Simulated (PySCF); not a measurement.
# FeF2: ligand-field states, part 2 of 3

PySCF 2.14.0. Atoms count from 0. The steps go on from the part before.

## 4. Ligand-field states: state-averaged CASSCF (bond angle at 160°)

What the job is given:

```
{"job": {"kind": "lf", "basis": {"metal": "x2c-TZVPall", "ligand": "x2c-SVPall"}, "nevpt": true, "reuse": true}, "charge": 0, "metal": "Fe", "open_shell": "d6"}
Fe     0.000000     0.000000     0.000000
F      0.319513     0.000000     1.812046
F      0.319513     0.000000    -1.812046
```

With the program's defaults for keys left out, this is: state-averaged CASSCF of the metal d shell, SC-NEVPT2 on the averaged canonical orbitals, state-interaction spin-orbit coupling.

The program printed:

```text
basis functions 76, electrons 44, active (6e, 5o)
start from the orbitals of the previous structure
stage 1: DIIS on the effective Fock matrix, level shift 0.30
cycle   1  E = -1469.9661049506  dE = -1.470e+03  max|g| = 9.835e-01
cycle   2  E = -1470.1470800065  dE = -1.810e-01  max|g| = 2.103e-01
cycle   3  E = -1470.1605894176  dE = -1.351e-02  max|g| = 5.972e-02
cycle   4  E = -1470.1604483992  dE =  1.410e-04  max|g| = 5.112e-02
cycle   5  E = -1470.1618524827  dE = -1.404e-03  max|g| = 3.679e-02
cycle   6  E = -1470.1627603735  dE = -9.079e-04  max|g| = 2.608e-02
cycle   7  E = -1470.1633551245  dE = -5.948e-04  max|g| = 1.240e-02
cycle   8  E = -1470.1634826306  dE = -1.275e-04  max|g| = 5.593e-03
cycle   9  E = -1470.1634995087  dE = -1.688e-05  max|g| = 5.272e-03
cycle  10  E = -1470.1635062550  dE = -6.746e-06  max|g| = 5.034e-03
cycle  11  E = -1470.1635053741  dE =  8.809e-07  max|g| = 4.537e-03
cycle  12  E = -1470.1635028458  dE =  2.528e-06  max|g| = 4.491e-03
cycle  13  E = -1470.1635049424  dE = -2.097e-06  max|g| = 3.906e-03
cycle  14  E = -1470.1635067428  dE = -1.800e-06  max|g| = 3.752e-03
cycle  15  E = -1470.1635086520  dE = -1.909e-06  max|g| = 3.818e-03
cycle  16  E = -1470.1635085902  dE =  6.180e-08  max|g| = 3.717e-03
cycle  17  E = -1470.1635066370  dE =  1.953e-06  max|g| = 4.038e-03
cycle  18  E = -1470.1634999783  dE =  6.659e-06  max|g| = 4.746e-03
cycle  19  E = -1470.1634912719  dE =  8.706e-06  max|g| = 5.602e-03
cycle  20  E = -1470.1634760492  dE =  1.522e-05  max|g| = 6.666e-03
cycle  21  E = -1470.1634598310  dE =  1.622e-05  max|g| = 7.714e-03
cycle  22  E = -1470.1634237598  dE =  3.607e-05  max|g| = 8.955e-03
cycle  23  E = -1470.1633684319  dE =  5.533e-05  max|g| = 1.060e-02
cycle  24  E = -1470.1632799964  dE =  8.844e-05  max|g| = 1.250e-02
cycle  25  E = -1470.1631384661  dE =  1.415e-04  max|g| = 1.580e-02
cycle  26  E = -1470.1629180288  dE =  2.204e-04  max|g| = 1.994e-02
stage 2: quasi-Newton rotations from the point of smallest gradient
cycle  28  E = -1470.1635315242  dE = -2.293e-05  max|g| = 8.453e-04
cycle  29  E = -1470.1635324652  dE = -9.410e-07  max|g| = 2.772e-04
cycle  30  E = -1470.1635325008  dE = -3.555e-08  max|g| = 2.502e-04
cycle  31  E = -1470.1635325242  dE = -2.347e-08  max|g| = 1.249e-05
cycle  32  E = -1470.1635325246  dE = -3.895e-10  max|g| = 8.206e-06
converged average energy = -1470.1635325246

 mult deg   label        CASSCF/cm-1   NEVPT2/cm-1
   5   2   5D                  0.1           0.1
   5   1   5A2              6149.8        7711.5
   5   1   5A1              7899.0        8089.8
   5   1   5B1              6783.7        8475.3
   3   2   3H              21647.9       20561.7
   3   1   3A1             22164.9       20957.9
   3   1   3B2             22162.4       20959.7
   3   1   3B2             22366.0       21304.7
   3   1   3A2             22512.2       21649.5
   3   1   3B1             22632.8       21767.6
   3   1   3A2             25730.3       22358.3
   3   1   3B2             23750.7       22404.6
   3   1   3A1             23750.7       22404.8
   3   1   3B1             26015.0       22619.8
   3   1   3B2             25657.9       22881.6
   3   1   3A1             27368.8       24626.5
   3   1   3B2             27411.8       24691.2
   3   1   3A2             27379.8       26132.8
   3   1   3B1             27382.6       26197.9
   3   1   3B1             27515.4       26421.5
   3   1   3A2             27513.0       26480.2
   3   1   3B1             29754.7       27148.2
   3   1   3A1             29867.2       27397.0
   3   1   3A2             29938.5       27421.5
   3   1   3B2             29662.0       27727.7
   3   1   3A2             30389.1       28317.6
   3   1   3B1             30883.9       29119.2
   3   1   3B2             31010.4       29612.3
   3   1   3A1             31051.4       29619.4
   1   1   1A1             31948.8       29795.1
   1   1   1A2             32121.1       30053.2
   1   1   1B1             32175.7       30188.0
   1   2   1I              32755.5       30975.5
   3   2   3G              32509.9       31142.1
   3   2   3G              32721.3       32089.0
   1   1   1B2             34717.3       32464.1
   1   1   1A1             34717.7       32465.1
   1   2   1I              34041.2       32674.2
   1   1   1A2             37027.1       33896.9
   1   1   1A1             37624.0       33906.8
   1   1   1B1             37108.5       34026.2
   1   1   1A1             37466.5       34240.2
   1   1   1B2             37477.4       34530.2
   1   1   1B1             37929.2       35735.9
   1   1   1A2             37926.9       35746.2
   3   1   3A2             38747.1       36229.3
   1   1   1B2             36301.9       36334.7
   1   1   1A1             36302.0       36334.9
   3   1   3B1             39117.8       36724.8
   1   1   1B1             37462.3       36776.1
   1   1   1A2             37459.4       36782.0
   3   1   3A1             40099.6       37046.8
   1   1   1A1             40976.6       37221.9
   3   1   3B2             41597.8       39068.2
   3   1   3A1             41614.9       39096.1
   1   2   1I              40143.8       39231.6
   1   1   1B1             43806.4       39604.1
   1   1   1A1             44918.0       39695.7
   1   1   1B2             45003.8       39790.8
   1   1   1A2             43937.9       39835.7

spin-orbit levels / cm-1
      0.00  x2  5D 1.00
    198.84  x2  5D 1.00
    396.55  x1  5D 1.00
    396.80  x1  5D 1.00
    593.08  x1  5D 1.00
    594.11  x1  5D 1.00
    789.59  x1  5D 1.00
    789.75  x1  5D 1.00
   7917.33  x2  5A2 0.75 5A1 0.25
   8017.77  x1  5A2 0.84 5A1 0.12 5B1 0.04
   8023.20  x1  5A2 0.81 5A1 0.15 5B1 0.04
   8073.47  x1  5A2 0.94 5B1 0.05
   8304.76  x1  5A1 0.72 5B1 0.26
   8319.88  x1  5A1 0.62 5B1 0.29 5A2 0.08
   8519.62  x1  5A1 0.74 5A2 0.18 5B1 0.08
   8577.89  x1  5A1 0.57 5A2 0.22 5B1 0.20
   8634.95  x1  5A1 0.76 5A2 0.20 5B1 0.04
   8913.96  x1  5B1 0.96 5A2 0.03
   8945.62  x1  5B1 0.89 5A1 0.11
   9016.42  x1  5B1 0.74 5A1 0.17 5A2 0.09
   9095.32  x2  5B1 0.70 5A1 0.26 5A2 0.04
  20476.74  x1  3H 0.99
  20476.75  x1  3H 0.99
  20924.16  x1  3H 0.76 3A1 0.13 3B2 0.10
  20925.28  x1  3H 0.76 3B2 0.13 3A1 0.11
  21039.18  x1  3B2 0.40 3A1 0.37 3H 0.23
  21039.51  x1  3A1 0.40 3B2 0.37 3H 0.23
  21300.77  x1  3A1 0.81 3H 0.14
  21305.71  x1  3B2 0.82 3H 0.13
  21424.04  x1  3H 0.77 3B2 0.11 3B2 0.08
```

Run time: 3.1 s. Hardware: 1 thread of Arm Neoverse V2, shared host; peak memory 0.23 GiB.

In short:

| quantity | value |
| --- | --- |
| spin-orbit constant ζ | 397 cm⁻¹ |

Powder susceptibility:

| T (K) | χT (cm³ K/mol) | μ(eff) |
| --- | --- | --- |
| 2 | 4.519 | 6.01 |
| 20 | 4.649 | 6.10 |
| 100 | 5.056 | 6.36 |
| 300 | 4.857 | 6.23 |

## 5. Ligand-field states: state-averaged CASSCF (bond angle at 150°)

What the job is given:

```
{"job": {"kind": "lf", "basis": {"metal": "x2c-TZVPall", "ligand": "x2c-SVPall"}, "nevpt": true, "reuse": true}, "charge": 0, "metal": "Fe", "open_shell": "d6"}
Fe     0.000000     0.000000     0.000000
F      0.476227     0.000000     1.777304
F      0.476227     0.000000    -1.777304
```

Level: state-averaged CASSCF of the metal d shell, SC-NEVPT2 on the averaged canonical orbitals, state-interaction spin-orbit coupling.

The program printed:

```text
basis functions 76, electrons 44, active (6e, 5o)
start from the orbitals of the previous structure
stage 1: DIIS on the effective Fock matrix, level shift 0.30
cycle   1  E = -1469.9821037574  dE = -1.470e+03  max|g| = 6.859e-01
cycle   2  E = -1470.1444151567  dE = -1.623e-01  max|g| = 1.874e-01
cycle   3  E = -1470.1571681476  dE = -1.275e-02  max|g| = 5.500e-02
cycle   4  E = -1470.1569109097  dE =  2.572e-04  max|g| = 5.405e-02
cycle   5  E = -1470.1582120938  dE = -1.301e-03  max|g| = 4.106e-02
cycle   6  E = -1470.1592877037  dE = -1.076e-03  max|g| = 2.795e-02
cycle   7  E = -1470.1598513001  dE = -5.636e-04  max|g| = 1.297e-02
cycle   8  E = -1470.1600045647  dE = -1.533e-04  max|g| = 5.419e-03
cycle   9  E = -1470.1600183836  dE = -1.382e-05  max|g| = 5.993e-03
cycle  10  E = -1470.1600249788  dE = -6.595e-06  max|g| = 6.009e-03
cycle  11  E = -1470.1600266761  dE = -1.697e-06  max|g| = 5.379e-03
cycle  12  E = -1470.1600277928  dE = -1.117e-06  max|g| = 5.317e-03
cycle  13  E = -1470.1600331710  dE = -5.378e-06  max|g| = 4.729e-03
cycle  14  E = -1470.1600380090  dE = -4.838e-06  max|g| = 4.374e-03
cycle  15  E = -1470.1600392525  dE = -1.243e-06  max|g| = 3.950e-03
cycle  16  E = -1470.1600387613  dE =  4.912e-07  max|g| = 3.551e-03
cycle  17  E = -1470.1600365424  dE =  2.219e-06  max|g| = 3.770e-03
cycle  18  E = -1470.1600346467  dE =  1.896e-06  max|g| = 3.758e-03
cycle  19  E = -1470.1600324904  dE =  2.156e-06  max|g| = 4.090e-03
cycle  20  E = -1470.1600288646  dE =  3.626e-06  max|g| = 4.389e-03
cycle  21  E = -1470.1600235348  dE =  5.330e-06  max|g| = 4.741e-03
cycle  22  E = -1470.1600216719  dE =  1.863e-06  max|g| = 4.112e-03
cycle  23  E = -1470.1600139630  dE =  7.709e-06  max|g| = 4.294e-03
cycle  24  E = -1470.1600086524  dE =  5.311e-06  max|g| = 5.415e-03
cycle  25  E = -1470.1599924270  dE =  1.623e-05  max|g| = 6.243e-03
cycle  26  E = -1470.1599684013  dE =  2.403e-05  max|g| = 7.637e-03
stage 2: quasi-Newton rotations from the point of smallest gradient
cycle  28  E = -1470.1600589524  dE = -2.019e-05  max|g| = 7.920e-04
cycle  29  E = -1470.1600597482  dE = -7.958e-07  max|g| = 6.550e-04
cycle  30  E = -1470.1600599011  dE = -1.529e-07  max|g| = 1.843e-04
cycle  31  E = -1470.1600599233  dE = -2.215e-08  max|g| = 2.163e-05
cycle  32  E = -1470.1600599239  dE = -6.653e-10  max|g| = 8.591e-06
converged average energy = -1470.1600599239

 mult deg   label        CASSCF/cm-1   NEVPT2/cm-1
   5   2   5D                  0.7           0.7
   5   1   5A2              5777.1        7256.1
   5   1   5A1              7552.4        7823.8
   5   1   5B1              7138.0        8891.6
   3   1   3B1             21876.4       20790.2
   3   1   3A2             21866.9       20791.3
   3   1   3A1             22205.2       20995.0
   3   1   3B2             22191.1       21000.7
   3   1   3B2             22480.1       21366.9
   3   1   3A2             22503.2       21418.9
   3   1   3B1             22767.5       21699.8
   3   1   3A1             23577.5       22203.8
   3   1   3B2             23580.1       22209.0
   3   1   3A2             25579.2       22452.1
   3   1   3B2             25588.5       22777.1
   3   1   3B1             26111.0       22932.0
   3   1   3A1             27230.6       24528.9
   3   1   3A2             26968.2       24554.8
   3   1   3B1             27019.2       24651.6
   3   1   3B2             27439.4       24814.8
   3   1   3A2             29886.9       26674.3
   3   1   3B1             29540.1       26919.7
   3   1   3A1             29593.4       27181.2
   3   1   3B1             27465.0       27557.6
   3   1   3A2             27460.1       27608.0
   3   1   3B2             29575.1       27804.5
   3   1   3A2             30047.2       28690.3
   3   1   3B1             31085.5       29599.8
   3   1   3B2             31043.1       29657.6
   1   1   1A1             31907.0       29676.3
   3   1   3A1             31168.6       29708.7
   1   1   1A2             32047.8       29882.2
   1   1   1B1             32194.8       30209.0
   3   2   3G              32160.4       30805.4
   1   1   1A1             32728.9       30950.7
   1   1   1B2             32738.4       30987.9
   1   1   1B2             34437.5       32149.0
   1   1   1A1             34444.8       32164.8
   3   2   3G              32754.5       32172.3
   1   2   1I              33949.4       32400.4
   1   1   1A1             37194.3       33022.9
   1   1   1B2             37515.8       34761.3
   1   1   1A2             37253.6       34827.4
   1   1   1A2             36964.2       34869.5
   1   1   1B1             37342.7       34872.5
   1   1   1A1             37647.6       35005.3
   1   1   1B1             36983.6       35033.5
   3   1   3A2             38598.2       36035.2
   1   1   1B2             36645.5       36660.1
   1   1   1A1             36645.8       36661.2
   3   1   3A1             39716.5       36672.7
   1   1   1B1             38002.1       36961.2
   1   1   1A2             37996.8       37004.8
   3   1   3B1             39383.4       37083.1
   1   1   1A1             41102.2       37666.6
   3   1   3B2             41345.5       38813.4
   1   2   1I              39711.4       38823.4
   3   1   3A1             41423.2       38938.3
   1   1   1A1             44537.7       39266.3
   1   1   1B1             43837.7       39463.7

spin-orbit levels / cm-1
      0.00  x2  5D 1.00
    199.23  x1  5D 1.00
    199.24  x1  5D 1.00
    396.67  x1  5D 1.00
    398.05  x1  5D 1.00
    593.28  x1  5D 1.00
    595.61  x1  5D 1.00
    790.50  x1  5D 1.00
    790.65  x1  5D 1.00
   7504.20  x1  5A2 0.83 5A1 0.17
   7504.27  x1  5A2 0.83 5A1 0.17
   7596.73  x1  5A2 0.93 5A1 0.06
   7604.94  x1  5A2 0.91 5A1 0.08
   7642.38  x1  5A2 0.98
   8133.64  x1  5A1 0.91 5B1 0.08
   8151.11  x1  5A1 0.86 5B1 0.09 5A2 0.05
   8253.04  x1  5A1 0.90 5A2 0.08
   8333.22  x1  5A1 0.80 5A2 0.17 5B1 0.03
   8349.15  x1  5A1 0.83 5A2 0.16
   9313.62  x1  5B1 0.99
   9326.93  x1  5B1 0.97
   9347.34  x1  5B1 0.95
   9396.36  x1  5B1 0.91 5A1 0.08
   9397.35  x1  5B1 0.91 5A1 0.08
  20728.46  x1  3A2 0.49 3B1 0.49
  20728.50  x1  3B1 0.50 3A2 0.49
  21041.90  x1  3A1 0.47 3B2 0.42 3A2 0.10
  21042.23  x1  3B2 0.45 3A1 0.44 3B1 0.10
  21182.13  x1  3A2 0.87 3B2 0.08
  21183.12  x1  3B1 0.88 3A1 0.07 3B2 0.03
```

Wall time 3.2 s (1 thread of Arm Neoverse V2, shared host); peak memory 0.23 GiB.

In short:

| quantity | value |
| --- | --- |
| spin-orbit constant ζ | 398 cm⁻¹ |

Powder susceptibility:

| T (K) | χT (cm³ K/mol) | μ(eff) |
| --- | --- | --- |
| 2 | 4.514 | 6.01 |
| 20 | 4.644 | 6.09 |
| 100 | 5.051 | 6.36 |
| 300 | 4.855 | 6.23 |

[end of part 2 of 3]
